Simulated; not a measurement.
# F: which structure wins at one pressure, part 2 of 3

Aim: bring F in several structures (fcc, bcc, hcp, beta tin, omega, sc) to one pressure and rank them by enthalpy. The pressure is set by scaling the first phase. Methods of the runs shown: LAPW. Companion runs by PAW are cited.

DFT LDA; a cell built from a prototype (fcc type), not taken from measurement. Earlier steps stand in the parts before.

### Step 4. Hcp relaxed under pressure, LAPW

input.yaml

```yaml
crystal:
  lattice:
    - [1.6866007478, 0.0, 0.0]
    - [-0.8433003739, 1.4606390936, 0.0]
    - [0.0, 0.0, 2.92541178]
  atoms:
    - { symbol: F, position: [0.3333333333, 0.6666666667, 0.25] }
    - { symbol: F, position: [0.6666666667, 0.3333333333, 0.75] }
kpoints:
  mp_grid: { grid: [22, 22, 12] }
scf:
  occupations: { method: fermi_dirac, width: 0.05 }
hamiltonian:
  xc: lda
  pseudopotentials: { kind: all_electron, lapw: { basis_error: 0.0005 } }
output:
  forces: true
  stress: true
  eigenvalues: true
relax:
  f_tol: 0.005
  max_steps: 12
  cell: { p_target: 670.0, stress_tol: 0.335 }
```

Command:

```sh
$ dft run input.yaml --threads 1 --pin off --max-ram 3584MiB --backend cpu --events-out ev --progress --plain --runs-dir out
```

The program printed:

```text
The last accepted step is kept in <dir> (removed where the run ends without a failure and the disk answers)
LAPW: plane waves up to 12.284 Å⁻¹, error target 5.0e-4 eV per atom; small_component_spin mean_spin; F in spheres of 0.818 Å, 9 of its electrons in bands, Dirac shells []
Engine: dft
Pseudopotentials: kind: all_electron
Pseudopotential: F, LAPW, valence charge 9, Koelling and Harmon's equation, gaussian nucleus
Functional definition: SPW92
  exchange = slater_x
  correlation = pw_c
Crystal: 2 atoms, lattice volume = 7.207 Å³
Basis set: ecut = 574.8992266155974 eV, 245 PW (Γ), exchange–correlation at level 2
Bands: 13, of which v1, the nominal top of the filled ones, is band 9 counted from 1 (8 counted from 0)
Symmetry: 24 space group operations
Space group: P63/mmc (ITA 194), of the structure as read, at distance tolerance 1.9e-5 Å
k-points: 364 of 5808
Non-local potential: F, projectors of the file, none
Initial density: superposition of atomic densities (chi_scale 0.1, normalization cell)
Initial wavefunctions: plane waves of lowest kinetic energy (no species holds an atomic orbital)
Functional: x = slater, c = lda
iter 1 solved again at ethr=7.03e-4 eV; its pass at ethr=1.00e-1 eV (dr2=1.26e-1 eV) is discarded
SCF iter   1: F=—  HF=-5392.009385 eV  |F-HF|=—  |Δ(HF+E_count)|=         —  Δρ=8.16e-2  dr2=1.26e-1  ethr=7.03e-4  ⟨swp⟩=2.4  Hψ=34796  notcnv=0
preconditioner: auto → none  [metal: Δε(μ)=0.006 eV  Ē_g=36.207 eV  σ=0.050 eV  W_gap=0.03  n_scr=2 (ndim 8)  ℏωp=51.8 eV  f_vac=0.000  D(μ)=1.36/eV (n_scr^D=22)  sad-step TF]
SCF iter   2: F=—  HF=-5391.533943 eV  |F-HF|=—  |Δ(HF+E_count)|=   4.75e-1  Δρ=3.41e-2  dr2=2.63e-2  ethr=7.00e-4  ⟨swp⟩=2.6  Hψ=14853  notcnv=0  defer=2
iter 3 solved again at ethr=1.33e-5 eV; its pass at ethr=1.46e-4 eV (dr2=2.40e-3 eV) is discarded
SCF iter   3: F=—  HF=-5391.513332 eV  |F-HF|=—  |Δ(HF+E_count)|=         —  Δρ=9.80e-3  dr2=2.40e-3  ethr=1.33e-5  ⟨swp⟩=2.0  Hψ=23911  notcnv=0
the basis was enlarged: its passes take 46.6 KiB over the memory plan, 1 of 1 planned eigensolver slots
SCF iter   4: F=—  HF=-5391.513399 eV  |F-HF|=—  |Δ(HF+E_count)|=   6.69e-5  Δρ=4.72e-4  dr2=5.58e-6  ethr=1.33e-5  ⟨swp⟩=2.0  Hψ=13136  notcnv=0
SCF iter   5: F=-5391.513401 eV  HF=-5391.513401 eV  |F-HF|=1.49e-9  |Δ(HF+E_count)|=   1.79e-6  Δρ=2.60e-5  dr2=1.28e-8  ethr=3.10e-8  ⟨swp⟩=2.0  Hψ=13138  notcnv=0
SCF 1 converged in 5 iterations: F = -5391.513401 eV  dr2 = 1.28e-8
relax step   1: F+E_penalty+E_count = -5391.51340091 eV  Δ(F+E_penalty+E_count) = +0.000e0 eV  max|allowed force component| = 7.864e-17 eV/Å  Δτ_max = 0.0000 Å  P = +669.909 GPa  Ω = 7.207 Å³  (5 SCF iters, accepted)
Basis set: ecut = 574.9114044958735 eV, 245 PW (Γ), exchange–correlation at level 2
Initial density: handed on by an earlier stage of this run
Initial wavefunctions: those handed on with the density
iter 1 solved again at ethr=5.48e-9 eV; its pass at ethr=1.00e-1 eV (dr2=9.86e-7 eV) is discarded
SCF iter   1: F=—  HF=-5391.512452 eV  |F-HF|=—  |Δ(HF+E_count)|=         —  Δρ=1.00e-4  dr2=2.71e-7  ethr=5.48e-9  ⟨swp⟩=4.9  Hψ=27955  notcnv=0
preconditioner: auto → none  [metal: Δε(μ)=0.017 eV  Ē_g=35.770 eV  σ=0.050 eV  W_gap=0.08  n_scr=2 (ndim 8)  ℏωp=51.8 eV  f_vac=0.000  D(μ)=1.33/eV (n_scr^D=22)]
iter 2 solved again at ethr=1.50e-10 eV; its pass at ethr=1.51e-9 eV (dr2=2.70e-8 eV) is discarded
SCF iter   2: F=-5391.512451 eV  HF=-5391.512451 eV  |F-HF|=3.94e-8  |Δ(HF+E_count)|=   3.05e-7  Δρ=3.26e-5  dr2=2.70e-8  ethr=1.50e-10  ⟨swp⟩=2.0  Hψ=22630  notcnv=0
SCF 2 converged in 2 iterations: F = -5391.512451 eV  dr2 = 2.70e-8
relax step   2: F+E_penalty+E_count = -5391.51245119 eV  Δ(F+E_penalty+E_count) = +9.497e-4 eV  max|allowed force component| = 1.619e-17 eV/Å  Δτ_max = 0.0000 Å  P = +669.988 GPa  Ω = 7.207 Å³  (2 SCF iters, accepted)
Crystal: 2 atoms, lattice volume = 7.215 Å³
Basis set: ecut = 574.484237418751 eV, 245 PW (Γ), exchange–correlation at level 2
iter 1 solved again at ethr=4.34e-7 eV; its pass at ethr=1.00e-1 eV (dr2=7.80e-5 eV) is discarded
SCF iter   1: F=—  HF=-5391.546051 eV  |F-HF|=—  |Δ(HF+E_count)|=         —  Δρ=9.42e-4  dr2=2.48e-5  ethr=4.34e-7  ⟨swp⟩=4.6  Hψ=28206  notcnv=0
preconditioner: auto → none  [metal: Δε(μ)=0.020 eV  Ē_g=35.776 eV  σ=0.050 eV  W_gap=0.10  n_scr=2 (ndim 8)  ℏωp=51.7 eV  f_vac=0.000  D(μ)=1.32/eV (n_scr^D=22)]
iter 2 solved again at ethr=1.20e-8 eV; its pass at ethr=1.38e-7 eV (dr2=2.15e-6 eV) is discarded
SCF iter   2: F=—  HF=-5391.546017 eV  |F-HF|=—  |Δ(HF+E_count)|=   3.38e-5  Δρ=2.80e-4  dr2=2.15e-6  ethr=1.20e-8  ⟨swp⟩=2.0  Hψ=22637  notcnv=0
SCF iter   3: F=-5391.546014 eV  HF=-5391.546014 eV  |F-HF|=1.63e-9  |Δ(HF+E_count)|=   3.11e-6  Δρ=1.22e-5  dr2=2.01e-9  ethr=1.20e-8  ⟨swp⟩=2.0  Hψ=13139  notcnv=0
SCF 3 converged in 3 iterations: F = -5391.546014 eV  dr2 = 2.01e-9
relax step   3: F+E_penalty+E_count = -5391.54601378 eV  Δ(F+E_penalty+E_count) = -3.356e-2 eV  max|allowed force component| = 4.441e-16 eV/Å  Δτ_max = 0.0000 Å  P = +667.570 GPa  Ω = 7.215 Å³  (3 SCF iters, rejected (line search))
Crystal: 2 atoms, lattice volume = 7.205 Å³
Basis set: ecut = 574.9792633196009 eV, 245 PW (Γ), exchange–correlation at level 2
iter 1 solved again at ethr=7.04e-8 eV; its pass at ethr=1.00e-1 eV (dr2=1.27e-5 eV) is discarded
SCF iter   1: F=—  HF=-5391.507138 eV  |F-HF|=—  |Δ(HF+E_count)|=         —  Δρ=3.64e-4  dr2=3.65e-6  ethr=7.04e-8  ⟨swp⟩=4.9  Hψ=27983  notcnv=0
preconditioner: auto → none  [metal: Δε(μ)=0.012 eV  Ē_g=35.792 eV  σ=0.050 eV  W_gap=0.06  n_scr=2 (ndim 8)  ℏωp=51.8 eV  f_vac=0.000  D(μ)=1.32/eV (n_scr^D=22)]
iter 2 solved again at ethr=1.71e-9 eV; its pass at ethr=2.03e-8 eV (dr2=3.08e-7 eV) is discarded
SCF iter   2: F=—  HF=-5391.507132 eV  |F-HF|=—  |Δ(HF+E_count)|=   6.10e-6  Δρ=1.06e-4  dr2=3.08e-7  ethr=1.71e-9  ⟨swp⟩=2.0  Hψ=22634  notcnv=0
SCF iter   3: F=-5391.507131 eV  HF=-5391.507131 eV  |F-HF|=8.91e-10  |Δ(HF+E_count)|=   4.36e-7  Δρ=1.06e-5  dr2=2.23e-9  ethr=1.71e-9  ⟨swp⟩=2.0  Hψ=13137  notcnv=0
SCF 4 converged in 3 iterations: F = -5391.507131 eV  dr2 = 2.23e-9
relax step   4: F+E_penalty+E_count = -5391.50713141 eV  Δ(F+E_penalty+E_count) = +5.320e-3 eV  max|allowed force component| = 2.776e-16 eV/Å  Δτ_max = 0.0000 Å  P = +670.454 GPa  Ω = 7.205 Å³  (3 SCF iters, accepted)
Basis set: ecut = 574.9046689664841 eV, 245 PW (Γ), exchange–correlation at level 2
iter 1 solved again at ethr=6.72e-9 eV; its pass at ethr=1.00e-1 eV (dr2=1.21e-6 eV) is discarded
SCF iter   1: F=—  HF=-5391.512999 eV  |F-HF|=—  |Δ(HF+E_count)|=         —  Δρ=1.11e-4  dr2=3.21e-7  ethr=6.72e-9  ⟨swp⟩=4.9  Hψ=28027  notcnv=0
preconditioner: auto → none  [metal: Δε(μ)=0.012 eV  Ē_g=35.788 eV  σ=0.050 eV  W_gap=0.06  n_scr=2 (ndim 8)  ℏωp=51.8 eV  f_vac=0.000  D(μ)=1.32/eV (n_scr^D=22)]
iter 2 solved again at ethr=1.57e-10 eV; its pass at ethr=1.79e-9 eV (dr2=2.83e-8 eV) is discarded
SCF iter   2: F=-5391.512999 eV  HF=-5391.512999 eV  |F-HF|=6.00e-8  |Δ(HF+E_count)|=   4.77e-7  Δρ=3.30e-5  dr2=2.83e-8  ethr=1.57e-10  ⟨swp⟩=2.0  Hψ=22634  notcnv=0
SCF 5 converged in 2 iterations: F = -5391.512999 eV  dr2 = 2.83e-8
relax step   5: F+E_penalty+E_count = -5391.51299879 eV  Δ(F+E_penalty+E_count) = -5.867e-3 eV  max|allowed force component| = 1.295e-16 eV/Å  Δτ_max = 0.0000 Å  P = +670.003 GPa  Ω = 7.207 Å³  (2 SCF iters, accepted)
iter 1 solved again at ethr=1.57e-10 eV; its pass at ethr=1.00e-1 eV (dr2=2.83e-8 eV) is discarded
SCF iter   1: F=—  HF=-5391.512999 eV  |F-HF|=—  |Δ(HF+E_count)|=         —  Δρ=3.31e-5  dr2=2.83e-8  ethr=1.57e-10  ⟨swp⟩=3.3  Hψ=23499  notcnv=0  reapply=10
iter 2 solved again at ethr=1.42e-11 eV; its pass at ethr=1.57e-10 eV (dr2=2.55e-9 eV) is discarded
SCF iter   2: F=-5391.512999 eV  HF=-5391.512999 eV  |F-HF|=5.20e-9  |Δ(HF+E_count)|=   3.52e-8  Δρ=1.02e-5  dr2=2.55e-9  ethr=1.42e-11  ⟨swp⟩=2.0  Hψ=22634  notcnv=0
SCF 6 converged in 2 iterations: F = -5391.512999 eV  dr2 = 2.55e-9
relax step   6: F+E_penalty+E_count = -5391.51299915 eV  Δ(F+E_penalty+E_count) = -3.572e-7 eV  max|allowed force component| = 1.850e-16 eV/Å  Δτ_max = 0.0000 Å  P = +670.001 GPa  Ω = 7.207 Å³  stress off target by 2.62e-3 GPa  SCF on the basis re-selected at this cell (its energy is not comparable with the rows above)  (2 SCF iters)
basis re-selected at this cell: Δ(F+E_penalty+E_count) = -3.572e-7 eV, ΔP = -0.002 GPa vs the last step (what re-selecting the basis moved, after the strain that the cell walked since its last selection, with what the two solves' SCF thresholds leave and, on support functions, any second-order correction that the steps lacked; it is no measure of the basis error at this ecutwfc). This SCF's stress stands 2.62e-3 GPa from its target on what of the cell is left free (relax.cell.stress_tol is 3.35e-1 GPa) and its largest allowed force component is 1.85e-16 eV/Å (relax.f_tol is 5.00e-3 eV/Å): within both
SCF converged after 2 iterations
Free energy (F): -5391.512999 eV
Harris-Foulkes:  -5391.512999 eV  (|F-HF|=5.20e-9)
Internal energy: -5391.502291 eV  (E = F + TS)
E sigma→0 (E₀):  -5391.507645 eV
Entropy (-TS):   -0.010708 eV (-5.354 meV/atom)
Fermi energy:    19.738849 eV
--- Per-component energies (eV) ---
  E_band       = -2411.225963
  E_kinetic    = 5468.050069
  E_xc         = -544.976364
  E_electrostatic = -10314.575996  (all electrons and nuclei)
  E_smearing   = -0.010708  (= −TS)
  E_closure    = 0.000000  (closes the sum)
  E_atoms      = -5398.132732  (free atoms, spherical and without spin; not in F)
  Σ components = -5391.512999   (vs F -5391.512999, Δ=0.00e0)
  Basis errors (estimates in eV, not in F): energy 1.4e-4 per atom: plane waves 1.3e-4 (7.1e-5 summed), levels above the bands 2.2e-294, relativity 4.2e-9, radial functions 9.9e-6, core shells 0.0e0; eigenvalues (radial functions only) 4.7e-6; not estimated: angular momenta, meshes, grids; target (lapw.basis_error) 5.0e-4; muffin-tin radii F 0.818 Å
--- Forces (eV/Å), atoms counted from 1 ---
  atom   1  F     -0.00000000     0.00000000     0.00000000
  atom   2  F      0.00000000    -0.00000000    -0.00000000
  max |Σ_I F_I| component: 1.85e-17 eV/Å
--- Stress (GPa, compression-positive) ---
      670.002618      -0.000000      -0.000000
       -0.000000     670.002618       0.000000
       -0.000000       0.000000     669.998332
  P = ⅓ Tr σ = 670.0012 GPa (6700.012 kbar)
--- Band table (eV; the first three rows and the last of 364) ---
  k-point 0: bands = ["-631.0490", "-631.0490", "-16.1096", "-6.6215", "3.0878", "21.3737", "21.3737", "21.5383", "22.7481", "22.7481", "52.9245", "54.7881", "58.3309"]
  k-point 1: bands = ["-631.0490", "-631.0490", "-16.0164", "-7.0131", "3.6051", "21.2543", "21.3967", "21.3967", "22.7244", "22.7244", "53.0294", "54.8846", "58.2410"]
  k-point 2: bands = ["-631.0490", "-631.0490", "-15.7377", "-7.9890", "4.9536", "20.4270", "21.4643", "21.4643", "22.6548", "22.6548", "53.3307", "55.1744", "57.9794"]
  k-point 363: bands = ["-631.0490", "-631.0490", "-1.4094", "-1.4094", "7.5784", "7.5784", "9.8821", "9.8821", "19.2411", "19.2411", "49.4441", "49.4441", "53.6083"]
--- Relaxed structure (5 steps of the walk, 4 accepted, 1 SCFs on fresh bases) ---
  F+E_penalty+E_count = -5391.51299915 eV   max|allowed force component| = 1.850e-16 eV/Å   (the final SCF, on the basis selected at the relaxed cell)
  cell:  # Å, volume = 7.2067 Å³
    - [1.6857235744867807, -1.7937727667619272e-33, -1.7657450672812724e-33]
    - [-0.8428617872433903, 1.4598794392638614, 1.671735275836842e-33]
    - [-3.050534210020045e-33, 1.5799579573808998e-33, 2.928415489167862]
  atoms:
    - { symbol: F, position: [0.33333333333333337, 0.6666666666666667, 0.25] }
    - { symbol: F, position: [0.6666666666666667, 0.33333333333333337, 0.75] }
```

Wall time 99 s (1 thread of Arm Neoverse V2, shared host); peak memory 0.54 GiB.

Step by step:

```tsv
step	energy from step 1 (eV/cell)	largest force component (eV/Å)	pressure (GPa)	volume (Å³)
1	0.0000	0.0000	669.91	7.21
2	0.0010	0.0000	669.99	7.21
3x	-0.0326	0.0000	667.57	7.21
4	0.0063	0.0000	670.45	7.21
5	0.0004	0.0000	670.00	7.21
6	0.0004	0.0000	670.00	7.21
```

Step 1 is the start. Step 6 repeats the geometry before on a plane-wave basis chosen anew for that cell, so the energy can jump there without any move; the table keeps such jumps. 1 step was tried and not accepted (3; marked x where the table lists them).

| input's cell | before | after | change |
| --- | --- | --- | --- |
| a (Å) | 1.687 | 1.686 | -0.1 % |
| b (Å) | 1.687 | 1.686 | -0.1 % |
| c (Å) | 2.925 | 2.928 | +0.1 % |
| volume (Å³/atom) | 3.60 | 3.60 | -0.0 % |

Result: pressure 670.00 GPa; no gap.

### Step 5. Beta tin relaxed under pressure, LAPW

input.yaml

```yaml
crystal:
  lattice:
    - [-1.6263488056, 1.6263488056, 0.7221364686]
    - [1.6263488056, -1.6263488056, 0.7221364686]
    - [1.6263488056, 1.6263488056, -0.7221364686]
  atoms:
    - { symbol: F, position: [-0.375, -0.125, -0.25] }
    - { symbol: F, position: [0.375, 0.125, 0.25] }
kpoints:
  mp_grid: { grid: [23, 23, 23] }
scf:
  occupations: { method: fermi_dirac, width: 0.05 }
hamiltonian:
  xc: lda
  pseudopotentials: { kind: all_electron, lapw: { basis_error: 0.0005 } }
output:
  forces: true
  stress: true
  eigenvalues: true
relax:
  f_tol: 0.005
  max_steps: 12
  cell: { p_target: 670.0, stress_tol: 0.335 }
```

Command:

```sh
$ dft run input.yaml --threads 1 --pin off --max-ram 3584MiB --backend cpu --events-out ev --progress --plain --runs-dir out
```

The program printed:

```text
The last accepted step is kept in <dir> (removed where the run ends without a failure and the disk answers)
LAPW: plane waves up to 14.325 Å⁻¹, error target 5.0e-4 eV per atom; small_component_spin mean_spin; F in spheres of 0.700 Å, 9 of its electrons in bands, Dirac shells []
Engine: dft
Pseudopotentials: kind: all_electron
Pseudopotential: F, LAPW, valence charge 9, Koelling and Harmon's equation, gaussian nucleus
Functional definition: SPW92
  exchange = slater_x
  correlation = pw_c
Crystal: 2 atoms, lattice volume = 7.640 Å³
Basis set: ecut = 781.8721595970471 eV, 395 PW (Γ), FFT grids on a1+a2, a2, a3, exchange–correlation at level 2
Bands: 13, of which v1, the nominal top of the filled ones, is band 9 counted from 1 (8 counted from 0)
Symmetry: 16 space group operations
Space group: I41/amd (ITA 141), of the structure as read, at distance tolerance 2.0e-5 Å
k-points: 936 of 12167
Non-local potential: F, projectors of the file, none
Initial density: superposition of atomic densities (chi_scale 0.1, normalization cell)
Initial wavefunctions: plane waves of lowest kinetic energy (no species holds an atomic orbital)
Functional: x = slater, c = lda
iter 1 solved again at ethr=3.23e-3 eV; its pass at ethr=1.00e-1 eV (dr2=5.82e-1 eV) is discarded
SCF iter   1: F=—  HF=-5392.305152 eV  |F-HF|=—  |Δ(HF+E_count)|=         —  Δρ=1.55e-1  dr2=5.81e-1  ethr=3.23e-3  ⟨swp⟩=2.0  Hψ=90464  notcnv=0
preconditioner: auto → none  [metal: Δε(μ)=0.002 eV  Ē_g=34.266 eV  σ=0.050 eV  W_gap=0.01  n_scr=4 (ndim 8)  ℏωp=50.3 eV  f_vac=0.000  D(μ)=1.27/eV (n_scr^D=20)  sad-step TF]
SCF iter   2: F=—  HF=-5391.586028 eV  |F-HF|=—  |Δ(HF+E_count)|=   7.19e-1  Δρ=6.98e-2  dr2=1.30e-1  ethr=3.23e-3  ⟨swp⟩=2.0  Hψ=37444  notcnv=0  defer=1
iter 3 solved again at ethr=3.47e-5 eV; its pass at ethr=7.21e-4 eV (dr2=6.25e-3 eV) is discarded
SCF iter   3: F=—  HF=-5391.505204 eV  |F-HF|=—  |Δ(HF+E_count)|=   8.08e-2  Δρ=1.41e-2  dr2=6.27e-3  ethr=3.47e-5  ⟨swp⟩=2.0  Hψ=62255  notcnv=0
SCF iter   4: F=—  HF=-5391.504715 eV  |F-HF|=—  |Δ(HF+E_count)|=         —  Δρ=9.40e-4  dr2=2.52e-5  ethr=3.47e-5  ⟨swp⟩=2.0  Hψ=33853  notcnv=0
the basis was enlarged: its passes take 73.9 KiB over the memory plan, 1 of 1 planned eigensolver slots
SCF iter   5: F=-5391.504709 eV  HF=-5391.504709 eV  |F-HF|=2.83e-9  |Δ(HF+E_count)|=   5.73e-6  Δρ=4.34e-5  dr2=2.55e-8  ethr=1.40e-7  ⟨swp⟩=2.0  Hψ=33855  notcnv=0
SCF 1 converged in 5 iterations: F = -5391.504709 eV  dr2 = 2.55e-8
relax step   1: F+E_penalty+E_count = -5391.50470896 eV  Δ(F+E_penalty+E_count) = +0.000e0 eV  max|allowed force component| = 3.469e-17 eV/Å  Δτ_max = 0.0000 Å  P = +669.512 GPa  Ω = 7.640 Å³  (5 SCF iters, accepted)
Crystal: 2 atoms, lattice volume = 7.638 Å³
Basis set: ecut = 782.0100740217614 eV, 395 PW (Γ), FFT grids on a1+a2, a2, a3, exchange–correlation at level 2
Initial density: handed on by an earlier stage of this run
Initial wavefunctions: those handed on with the density
iter 1 solved again at ethr=8.98e-10 eV; its pass at ethr=1.00e-1 eV (dr2=1.62e-7 eV) is discarded
SCF iter   1: F=—  HF=-5391.496260 eV  |F-HF|=—  |Δ(HF+E_count)|=         —  Δρ=7.91e-5  dr2=1.35e-7  ethr=8.98e-10  ⟨swp⟩=4.2  Hψ=65959  notcnv=0
preconditioner: auto → none  [metal: Δε(μ)=0.004 eV  Ē_g=33.663 eV  σ=0.050 eV  W_gap=0.02  n_scr=4 (ndim 8)  ℏωp=50.3 eV  f_vac=0.000  D(μ)=1.33/eV (n_scr^D=20)]
SCF iter   2: F=-5391.496260 eV  HF=-5391.496260 eV  |F-HF|=2.94e-9  |Δ(HF+E_count)|=   6.38e-8  Δρ=3.27e-5  dr2=1.94e-8  ethr=7.50e-10  ⟨swp⟩=2.0  Hψ=33853  notcnv=0
SCF 2 converged in 2 iterations: F = -5391.496260 eV  dr2 = 1.94e-8
relax step   2: F+E_penalty+E_count = -5391.49625991 eV  Δ(F+E_penalty+E_count) = +8.449e-3 eV  max|allowed force component| = 6.939e-18 eV/Å  Δτ_max = 0.0000 Å  P = +670.097 GPa  Ω = 7.638 Å³  (2 SCF iters, accepted)
iter 1 solved again at ethr=1.08e-10 eV; its pass at ethr=1.00e-1 eV (dr2=1.94e-8 eV) is discarded
SCF iter   1: F=—  HF=-5391.496260 eV  |F-HF|=—  |Δ(HF+E_count)|=         —  Δρ=3.27e-5  dr2=1.94e-8  ethr=1.08e-10  ⟨swp⟩=2.2  Hψ=53727  notcnv=0
SCF iter   2: F=-5391.496260 eV  HF=-5391.496260 eV  |F-HF|=1.65e-9  |Δ(HF+E_count)|=   3.39e-9  Δρ=1.55e-5  dr2=4.04e-9  ethr=1.08e-10  ⟨swp⟩=2.0  Hψ=33853  notcnv=0
SCF 3 converged in 2 iterations: F = -5391.496260 eV  dr2 = 4.04e-9
relax step   3: F+E_penalty+E_count = -5391.49625993 eV  Δ(F+E_penalty+E_count) = -1.615e-8 eV  max|allowed force component| = 6.939e-18 eV/Å  Δτ_max = 0.0000 Å  P = +670.099 GPa  Ω = 7.638 Å³  stress off target by 1.50e-1 GPa  SCF on the basis re-selected at this cell (its energy is not comparable with the rows above)  (2 SCF iters)
basis re-selected at this cell: Δ(F+E_penalty+E_count) = -1.615e-8 eV, ΔP = +0.002 GPa vs the last step (what re-selecting the basis moved, after the strain that the cell walked since its last selection, with what the two solves' SCF thresholds leave and, on support functions, any second-order correction that the steps lacked; it is no measure of the basis error at this ecutwfc). This SCF's stress stands 1.50e-1 GPa from its target on what of the cell is left free (relax.cell.stress_tol is 3.35e-1 GPa) and its largest allowed force component is 6.94e-18 eV/Å (relax.f_tol is 5.00e-3 eV/Å): within both
SCF converged after 2 iterations
Free energy (F): -5391.496260 eV
Harris-Foulkes:  -5391.496260 eV  (|F-HF|=1.65e-9)
Internal energy: -5391.485401 eV  (E = F + TS)
E sigma→0 (E₀):  -5391.490831 eV
Entropy (-TS):   -0.010859 eV (-5.429 meV/atom)
Fermi energy:    19.431612 eV
--- Per-component energies (eV) ---
  E_band       = -2436.303318
  E_kinetic    = 5473.455589
  E_xc         = -545.816359
  E_electrostatic = -10319.124631  (all electrons and nuclei)
  E_smearing   = -0.010859  (= −TS)
  E_closure    = 0.000000  (closes the sum)
  E_atoms      = -5398.132732  (free atoms, spherical and without spin; not in F)
  Σ components = -5391.496260   (vs F -5391.496260, Δ=0.00e0)
  Basis errors (estimates in eV, not in F): energy 2.0e-4 per atom: plane waves 2.0e-4 (1.2e-4 summed), levels above the bands 7.5e-238, relativity 7.0e-9, radial functions 2.2e-6, core shells 0.0e0; eigenvalues (radial functions only) 1.3e-6; not estimated: angular momenta, meshes, grids; target (lapw.basis_error) 5.0e-4; muffin-tin radii F 0.700 Å
--- Forces (eV/Å), atoms counted from 1 ---
  atom   1  F      0.00000000     0.00000000     0.00000000
  atom   2  F      0.00000000     0.00000000     0.00000000
  max |Σ_I F_I| component: 6.94e-17 eV/Å
--- Stress (GPa, compression-positive) ---
      670.150451       0.000000       0.000000
        0.000000     670.150451       0.000000
        0.000000       0.000000     669.997321
  P = ⅓ Tr σ = 670.0994 GPa (6700.994 kbar)
--- Band table (eV; the first three rows and the last of 936) ---
  k-point 0: bands = ["-632.2634", "-632.2634", "-17.2990", "-5.2148", "6.3000", "6.3000", "17.6751", "17.6751", "24.4600", "24.4661", "31.1750", "42.0304", "51.9501"]
  k-point 1: bands = ["-632.2634", "-632.2634", "-17.2608", "-5.3116", "6.3378", "6.3504", "17.5928", "17.5941", "24.4602", "24.4648", "31.3217", "42.1129", "52.0552"]
  k-point 2: bands = ["-632.2634", "-632.2634", "-17.1464", "-5.5944", "6.4510", "6.4982", "17.3507", "17.3565", "24.4606", "24.4609", "31.7557", "42.3518", "52.3646"]
  k-point 935: bands = ["-632.2634", "-632.2634", "-10.9506", "-10.8770", "1.4432", "1.5153", "19.4509", "19.5067", "24.2807", "24.2813", "49.0167", "49.0845", "56.0289"]
--- Relaxed structure (2 steps of the walk, 2 accepted, 1 SCFs on fresh bases) ---
  F+E_penalty+E_count = -5391.49625993 eV   max|allowed force component| = 6.939e-18 eV/Å   (the final SCF, on the basis selected at the relaxed cell)
  cell:  # Å, volume = 7.6382 Å³
    - [-1.6262137805368884, 1.6262137805368884, 0.7220653359599533]
    - [1.6262137805368884, -1.6262137805368884, 0.7220653359599533]
    - [1.6262137805368884, 1.6262137805368884, -0.7220653359599533]
  atoms:
    - { symbol: F, position: [-0.375, -0.12500000000000003, -0.25] }
    - { symbol: F, position: [0.375, 0.12500000000000003, 0.25] }
```

Run time: 2.7 min. Hardware: 1 thread of Arm Neoverse V2, shared host; peak memory 1.3 GiB.

Relaxation path:

```tsv
step	energy from step 1 (eV/cell)	largest force component (eV/Å)	pressure (GPa)	volume (Å³)
1	0.0000	0.0000	669.51	7.64
2	0.0084	0.0000	670.10	7.64
3	0.0084	0.0000	670.10	7.64
```

Step 1 is the start. Step 3 repeats the geometry before on a plane-wave basis chosen anew for that cell, so the energy can jump there without any move; the table keeps such jumps.

| input's cell | before | after | change |
| --- | --- | --- | --- |
| a (Å) | 2.411 | 2.411 | -0.0 % |
| b (Å) | 2.411 | 2.411 | -0.0 % |
| c (Å) | 2.411 | 2.411 | -0.0 % |
| volume (Å³/atom) | 3.82 | 3.82 | -0.0 % |

In short: pressure 670.10 GPa; no gap.

(Continued in part 3 of 3.)
